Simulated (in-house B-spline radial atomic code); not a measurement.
# Mt³⁺: a test of the damping (share of the old matrix)

How far can the damping (share of the old matrix) be changed before the Mt³⁺ run goes wrong?

Method: non-relativistic B97-1, spin-polarised, spherical fractional occupations, point nucleus, basis-set limit. Code: in-house B-spline radial atomic code version 1.

**1. The system**

```
element       : meitnerium (Z = 109)
charge        : +3
electrons     : 106
configuration : [Rn] 5f14 6d5 7s1
Hamiltonian   : non-relativistic
nucleus       : point
```

The outer shells:

[Rn] 5f14 6d5 7s1
```
[Rn] core
5f [↑↓][↑↓][↑↓][↑↓][↑↓][↑↓][↑↓]
6d [↑ ][↑ ][↑ ][↑ ][↑ ]
7s [↑ ]
```

Where spins are not typed, each open shell is filled with up spins first.

A run counts as converged when the orbital gradient is under the tolerance times 109 hartree (or under the basis's noise floor) and the energy moved by less than 1e-8 hartree times the root of its size. Energy differences under 1e-04 hartree are noise.

**2. Reference run with standard settings**

Input settings:

```ini
Z = 109
electrons = 106.0
configuration = [Rn] 5f14 6d5 7s1
hamiltonian = nr
method = b97_1
spin_polarised = True
knot_spacing = 0.22
spline_order = 8
gauss_points = 12
box_radius = 16.22
max_iterations = 70
damping = 0.5
damped_steps = 3
diis_vectors = 10
tolerance = 1e-08
start = Thomas-Fermi
```

Started as:

```console
> python run_scf.py task.json out
```

One command runs all members of the session, one after another, from task.json.

Results of the run (chosen fields of its result record, rounded):

```text
{
  "status": "converged",
  "scf [iteration, energy, orbital gradient]": [
    [1, -38375.3698778, 1.52],
    [2, -38377.5198808, 0.583],
    [3, -38387.7420346, 0.0507],
    [4, -38387.7903598, 0.0156],
    [5, -38387.7963048, 0.00515],
    [6, -38387.7968238, 0.000932],
    [7, -38387.7968294, 0.000126],
    [8, -38387.7968296, 8.52e-05],
    [9, -38387.7968297, 2.93e-06],
    [10, -38387.7968297, 2.58e-07]
  ],
  "energy [hartree]": {"total": -38387.7968297, "kinetic": 38380.8872104, "nuclear": -90903.3335558, "coulomb": 14709.1116389, "exact_exchange": -119.486930655, "xc": -454.975192618},
  "orbitals [hartree, bohr; first row names the columns]": [
    ["name", "occ", "eps", "<r>"],
    ["1s up", 1.0, -5257.2381, 0.013857],
    ["1s down", 1.0, -5257.2374, 0.013857],
    ["2s up", 1.0, -946.5314, 0.057633],
    ["2s down", 1.0, -946.52083, 0.057633],
    ["2p up", 3.0, -920.75996, 0.048513],
    ["2p down", 3.0, -920.75087, 0.048513],
    ["3s up", 1.0, -254.04915, 0.14164],
    ["3s down", 1.0, -254.04398, 0.14164],
    ["3p up", 3.0, -240.96847, 0.13379],
    ["3p down", 3.0, -240.96395, 0.13379],
    ["3d up", 5.0, -216.59983, 0.11517],
    ["3d down", 5.0, -216.59284, 0.11517],
    ["4s up", 1.0, -71.564986, 0.29342],
    ["4s down", 1.0, -71.557505, 0.2934],
    ["4p up", 3.0, -65.155248, 0.29052],
    ["4p down", 3.0, -65.147555, 0.2905],
    ["4d up", 5.0, -53.138662, 0.2819],
    ["4d down", 5.0, -53.128531, 0.2819],
    ["5s up", 1.0, -17.992672, 0.57807],
    ["5s down", 1.0, -17.977165, 0.57816],
    ["5p up", 3.0, -15.216868, 0.59326],
    ["5p down", 3.0, -15.201552, 0.59327],
    ["4f up", 7.0, -36.219143, 0.26063],
    ["4f down", 7.0, -36.211679, 0.26062],
    ["5d up", 5.0, -10.196229, 0.63047],
    ["5d down", 5.0, -10.178001, 0.63028],
    ["6s up", 1.0, -3.8267401, 1.2362],
    ["6s down", 1.0, -3.6886587, 1.2274],
    ["6p up", 3.0, -2.9306708, 1.3433],
    ["6p down", 3.0, -2.7687579, 1.3348],
    ["5f up", 7.0, -3.843306, 0.73987],
    ["5f down", 7.0, -3.8178451, 0.7352],
    ["6d up", 5.0, -1.526792, 1.6812],
    ["7s up", 1.0, -1.0462064, 2.7774]
  ],
  "sum_r [bohr^k]": {"-1": 833.9755, "1": 54.49538, "2": 59.49097},
  "density_at_nucleus [bohr^-3]": 939959.4,
  "spin_density_at_nucleus [bohr^-3]": 29.62298,
  "mass_velocity [hartree]": -12313.05,
  "darwin [hartree]": 8570.105
}
```

Wall time 0.32 s (1 thread, shared host).

**3. Damping (share of the old matrix) 0**

Changes to the settings of step 2:

```diff
@@ -11,3 +11,3 @@
 max_iterations = 70
-damping = 0.5
+damping = 0
 damped_steps = 3
```

Main fields:

```text
{
  "status": "converged",
  "scf [iteration, energy, orbital gradient]": [
    [1, -38375.3698778, 1.52],
    [2, -38377.5198808, 0.583],
    [3, -38372.1479595, 0.701],
    [4, -38372.8553223, 0.774],
    [5, -38362.8268377, 0.874],
    [6, -38387.6129981, 0.0878],
    [7, -38387.7760949, 0.0278],
    [8, -38387.7968231, 0.000848],
    [9, -38387.7968294, 0.000152],
    [10, -38387.7968297, 2.36e-05],
    [11, -38387.7968297, 9.86e-07]
  ],
  "energy [hartree]": {"total": -38387.7968297, "kinetic": 38380.8868663, "nuclear": -90903.3329546, "coulomb": 14709.1113749, "exact_exchange": -119.486929199, "xc": -454.975187184},
  "orbitals [hartree, bohr; first row names the columns]": [
    ["name", "occ", "eps", "<r>"],
    ["1s up", 1.0, -5257.2381, 0.013857],
    ["1s down", 1.0, -5257.2374, 0.013857],
    ["2s up", 1.0, -946.53141, 0.057633],
    ["2s down", 1.0, -946.52083, 0.057633],
    ["2p up", 3.0, -920.75996, 0.048513],
    ["2p down", 3.0, -920.75087, 0.048513],
    ["3s up", 1.0, -254.04916, 0.14164],
    ["3s down", 1.0, -254.04398, 0.14164],
    ["3p up", 3.0, -240.96847, 0.13379],
    ["3p down", 3.0, -240.96396, 0.13379],
    ["3d up", 5.0, -216.59984, 0.11517],
    ["3d down", 5.0, -216.59285, 0.11517],
    ["4s up", 1.0, -71.564989, 0.29342],
    ["4s down", 1.0, -71.557508, 0.2934],
    ["4p up", 3.0, -65.155251, 0.29052],
    ["4p down", 3.0, -65.147559, 0.2905],
    ["4d up", 5.0, -53.138665, 0.2819],
    ["4d down", 5.0, -53.128534, 0.2819],
    ["5s up", 1.0, -17.992673, 0.57807],
    ["5s down", 1.0, -17.977166, 0.57816],
    ["5p up", 3.0, -15.216869, 0.59326],
    ["5p down", 3.0, -15.201553, 0.59327],
    ["4f up", 7.0, -36.219146, 0.26063],
    ["4f down", 7.0, -36.211682, 0.26062],
    ["5d up", 5.0, -10.19623, 0.63047],
    ["5d down", 5.0, -10.178002, 0.63028],
    ["6s up", 1.0, -3.8267398, 1.2362],
    ["6s down", 1.0, -3.6886583, 1.2274],
    ["6p up", 3.0, -2.9306705, 1.3433],
    ["6p down", 3.0, -2.7687575, 1.3348],
    ["5f up", 7.0, -3.8433065, 0.73987],
    ["5f down", 7.0, -3.8178457, 0.7352],
    ["6d up", 5.0, -1.5267916, 1.6812],
    ["7s up", 1.0, -1.0462061, 2.7774]
  ],
  "sum_r [bohr^k]": {"-1": 833.9755, "1": 54.49537, "2": 59.49095},
  "energy_minus_base [hartree]": 8.00355338e-11
}
```

Run time: 0.21 s. Hardware: 1 thread, shared host.

energy_minus_base is the energy less that of the reference run.

**4. Damping (share of the old matrix) 0.2**

Changes to the settings of step 3:

```diff
@@ -11,3 +11,3 @@
 max_iterations = 70
-damping = 0
+damping = 0.2
 damped_steps = 3
```

Main fields:

```text
{
  "status": "converged",
  "scf [iteration, energy, orbital gradient]": [
    [1, -38375.3698778, 1.52],
    [2, -38377.5198808, 0.583],
    [3, -38383.2534542, 0.412],
    [4, -38385.8476338, 0.268],
    [5, -38385.3345758, 0.3],
    [6, -38387.7950603, 0.00855],
    [7, -38387.7966238, 0.0028],
    [8, -38387.7968296, 9.27e-05],
    [9, -38387.7968297, 1.28e-05],
    [10, -38387.7968297, 2.49e-06],
    [11, -38387.7968297, 7.6e-08]
  ],
  "energy [hartree]": {"total": -38387.7968297, "kinetic": 38380.8872274, "nuclear": -90903.3336432, "coulomb": 14709.1117106, "exact_exchange": -119.486930911, "xc": -454.975193622},
  "orbitals [hartree, bohr; first row names the columns]": [
    ["name", "occ", "eps", "<r>"],
    ["1s up", 1.0, -5257.2381, 0.013857],
    ["1s down", 1.0, -5257.2374, 0.013857],
    ["2s up", 1.0, -946.5314, 0.057633],
    ["2s down", 1.0, -946.52083, 0.057633],
    ["2p up", 3.0, -920.75996, 0.048513],
    ["2p down", 3.0, -920.75087, 0.048513],
    ["3s up", 1.0, -254.04915, 0.14164],
    ["3s down", 1.0, -254.04398, 0.14164],
    ["3p up", 3.0, -240.96847, 0.13379],
    ["3p down", 3.0, -240.96395, 0.13379],
    ["3d up", 5.0, -216.59983, 0.11517],
    ["3d down", 5.0, -216.59284, 0.11517],
    ["4s up", 1.0, -71.564985, 0.29342],
    ["4s down", 1.0, -71.557505, 0.2934],
    ["4p up", 3.0, -65.155247, 0.29052],
    ["4p down", 3.0, -65.147555, 0.2905],
    ["4d up", 5.0, -53.138661, 0.2819],
    ["4d down", 5.0, -53.12853, 0.2819],
    ["5s up", 1.0, -17.992671, 0.57807],
    ["5s down", 1.0, -17.977164, 0.57816],
    ["5p up", 3.0, -15.216867, 0.59326],
    ["5p down", 3.0, -15.201551, 0.59327],
    ["4f up", 7.0, -36.219142, 0.26063],
    ["4f down", 7.0, -36.211678, 0.26062],
    ["5d up", 5.0, -10.196228, 0.63047],
    ["5d down", 5.0, -10.178001, 0.63028],
    ["6s up", 1.0, -3.8267397, 1.2362],
    ["6s down", 1.0, -3.6886582, 1.2274],
    ["6p up", 3.0, -2.9306704, 1.3433],
    ["6p down", 3.0, -2.7687575, 1.3348],
    ["5f up", 7.0, -3.8433053, 0.73987],
    ["5f down", 7.0, -3.8178444, 0.7352],
    ["6d up", 5.0, -1.5267917, 1.6812],
    ["7s up", 1.0, -1.0462062, 2.7774]
  ],
  "sum_r [bohr^k]": {"-1": 833.9755, "1": 54.49537, "2": 59.49096},
  "energy_minus_base [hartree]": 8.73114914e-11
}
```

Wall time 0.21 s (1 thread, shared host).

**5. Damping (share of the old matrix) 0.8**

Changes to the settings of step 4:

```diff
@@ -11,3 +11,3 @@
 max_iterations = 70
-damping = 0.2
+damping = 0.8
 damped_steps = 3
```

Main fields:

```text
{
  "status": "converged",
  "scf [iteration, energy, orbital gradient]": [
    [1, -38375.3698778, 1.52],
    [2, -38377.5198808, 0.583],
    [3, -38383.6446243, 0.348],
    [4, -38386.1813634, 0.206],
    [5, -38385.8219293, 0.264],
    [6, -38387.794043, 0.0132],
    [7, -38387.7968049, 0.0015],
    [8, -38387.7968289, 0.00024],
    [9, -38387.7968297, 4.5e-05],
    [10, -38387.7968297, 3.15e-06],
    [11, -38387.7968297, 7.54e-08]
  ],
  "energy [hartree]": {"total": -38387.7968297, "kinetic": 38380.8872218, "nuclear": -90903.333622, "coulomb": 14709.1116947, "exact_exchange": -119.486930851, "xc": -454.975193387},
  "orbitals [hartree, bohr; first row names the columns]": [
    ["name", "occ", "eps", "<r>"],
    ["1s up", 1.0, -5257.2381, 0.013857],
    ["1s down", 1.0, -5257.2374, 0.013857],
    ["2s up", 1.0, -946.5314, 0.057633],
    ["2s down", 1.0, -946.52083, 0.057633],
    ["2p up", 3.0, -920.75996, 0.048513],
    ["2p down", 3.0, -920.75087, 0.048513],
    ["3s up", 1.0, -254.04915, 0.14164],
    ["3s down", 1.0, -254.04398, 0.14164],
    ["3p up", 3.0, -240.96847, 0.13379],
    ["3p down", 3.0, -240.96395, 0.13379],
    ["3d up", 5.0, -216.59983, 0.11517],
    ["3d down", 5.0, -216.59284, 0.11517],
    ["4s up", 1.0, -71.564985, 0.29342],
    ["4s down", 1.0, -71.557505, 0.2934],
    ["4p up", 3.0, -65.155248, 0.29052],
    ["4p down", 3.0, -65.147555, 0.2905],
    ["4d up", 5.0, -53.138661, 0.2819],
    ["4d down", 5.0, -53.12853, 0.2819],
    ["5s up", 1.0, -17.992671, 0.57807],
    ["5s down", 1.0, -17.977164, 0.57816],
    ["5p up", 3.0, -15.216867, 0.59326],
    ["5p down", 3.0, -15.201552, 0.59327],
    ["4f up", 7.0, -36.219142, 0.26063],
    ["4f down", 7.0, -36.211679, 0.26062],
    ["5d up", 5.0, -10.196228, 0.63047],
    ["5d down", 5.0, -10.178001, 0.63028],
    ["6s up", 1.0, -3.8267397, 1.2362],
    ["6s down", 1.0, -3.6886583, 1.2274],
    ["6p up", 3.0, -2.9306705, 1.3433],
    ["6p down", 3.0, -2.7687576, 1.3348],
    ["5f up", 7.0, -3.8433055, 0.73987],
    ["5f down", 7.0, -3.8178446, 0.7352],
    ["6d up", 5.0, -1.5267917, 1.6812],
    ["7s up", 1.0, -1.0462062, 2.7774]
  ],
  "sum_r [bohr^k]": {"-1": 833.9755, "1": 54.49537, "2": 59.49096},
  "energy_minus_base [hartree]": 8.73114914e-11
}
```

Wall time 0.21 s (1 thread, shared host).

**6. Damping (share of the old matrix) 0.95**

Changes to the settings of step 5:

```diff
@@ -11,3 +11,3 @@
 max_iterations = 70
-damping = 0.8
+damping = 0.95
 damped_steps = 3
```

Main fields:

```text
{
  "status": "converged",
  "scf [iteration, energy, orbital gradient]": [
    [1, -38375.3698778, 1.52],
    [2, -38377.5198808, 0.583],
    [3, -38379.2705616, 0.525],
    [4, -38380.7357393, 0.472],
    [5, -38377.747505, 0.58],
    [6, -38387.7474887, 0.0446],
    [7, -38387.793465, 0.0122],
    [8, -38387.7968283, 0.000271],
    [9, -38387.7968297, 3.52e-05],
    [10, -38387.7968297, 9.37e-06],
    [11, -38387.7968297, 2.65e-07]
  ],
  "energy [hartree]": {"total": -38387.7968297, "kinetic": 38380.8871436, "nuclear": -90903.333508, "coulomb": 14709.1116578, "exact_exchange": -119.486930605, "xc": -454.975192464},
  "orbitals [hartree, bohr; first row names the columns]": [
    ["name", "occ", "eps", "<r>"],
    ["1s up", 1.0, -5257.2381, 0.013857],
    ["1s down", 1.0, -5257.2374, 0.013857],
    ["2s up", 1.0, -946.5314, 0.057633],
    ["2s down", 1.0, -946.52083, 0.057633],
    ["2p up", 3.0, -920.75996, 0.048513],
    ["2p down", 3.0, -920.75087, 0.048513],
    ["3s up", 1.0, -254.04915, 0.14164],
    ["3s down", 1.0, -254.04398, 0.14164],
    ["3p up", 3.0, -240.96847, 0.13379],
    ["3p down", 3.0, -240.96395, 0.13379],
    ["3d up", 5.0, -216.59983, 0.11517],
    ["3d down", 5.0, -216.59284, 0.11517],
    ["4s up", 1.0, -71.564986, 0.29342],
    ["4s down", 1.0, -71.557505, 0.2934],
    ["4p up", 3.0, -65.155248, 0.29052],
    ["4p down", 3.0, -65.147555, 0.2905],
    ["4d up", 5.0, -53.138662, 0.2819],
    ["4d down", 5.0, -53.128531, 0.2819],
    ["5s up", 1.0, -17.992671, 0.57807],
    ["5s down", 1.0, -17.977164, 0.57816],
    ["5p up", 3.0, -15.216867, 0.59326],
    ["5p down", 3.0, -15.201552, 0.59327],
    ["4f up", 7.0, -36.219143, 0.26063],
    ["4f down", 7.0, -36.211679, 0.26062],
    ["5d up", 5.0, -10.196228, 0.63047],
    ["5d down", 5.0, -10.178001, 0.63028],
    ["6s up", 1.0, -3.8267396, 1.2362],
    ["6s down", 1.0, -3.6886581, 1.2274],
    ["6p up", 3.0, -2.9306703, 1.3433],
    ["6p down", 3.0, -2.7687574, 1.3348],
    ["5f up", 7.0, -3.8433054, 0.73987],
    ["5f down", 7.0, -3.8178445, 0.7352],
    ["6d up", 5.0, -1.5267916, 1.6812],
    ["7s up", 1.0, -1.0462062, 2.7774]
  ],
  "sum_r [bohr^k]": {"-1": 833.9755, "1": 54.49537, "2": 59.49096},
  "energy_minus_base [hartree]": 8.00355338e-11
}
```

Wall time 0.21 s (1 thread, shared host).

**7. What each setting did**

| run | outcome | iterations | energy less the reference (hartree) |
| --- | --- | --- | --- |
| reference | converged | 10 | 0 |
| damping (share of the old matrix) 0 | converged | 11 | below noise |
| damping (share of the old matrix) 0.2 | converged | 11 | below noise |
| damping (share of the old matrix) 0.8 | converged | 11 | below noise |
| damping (share of the old matrix) 0.95 | converged | 11 | below noise |

**Reading.** Of 4 changed inputs, 4 gave the reference energy within 1e-04 hartree. Among the runs that reach the reference energy the iterations number 11 to 11, against 10: this setting changes the number of steps, not the answer. No value tried here spoils the result.
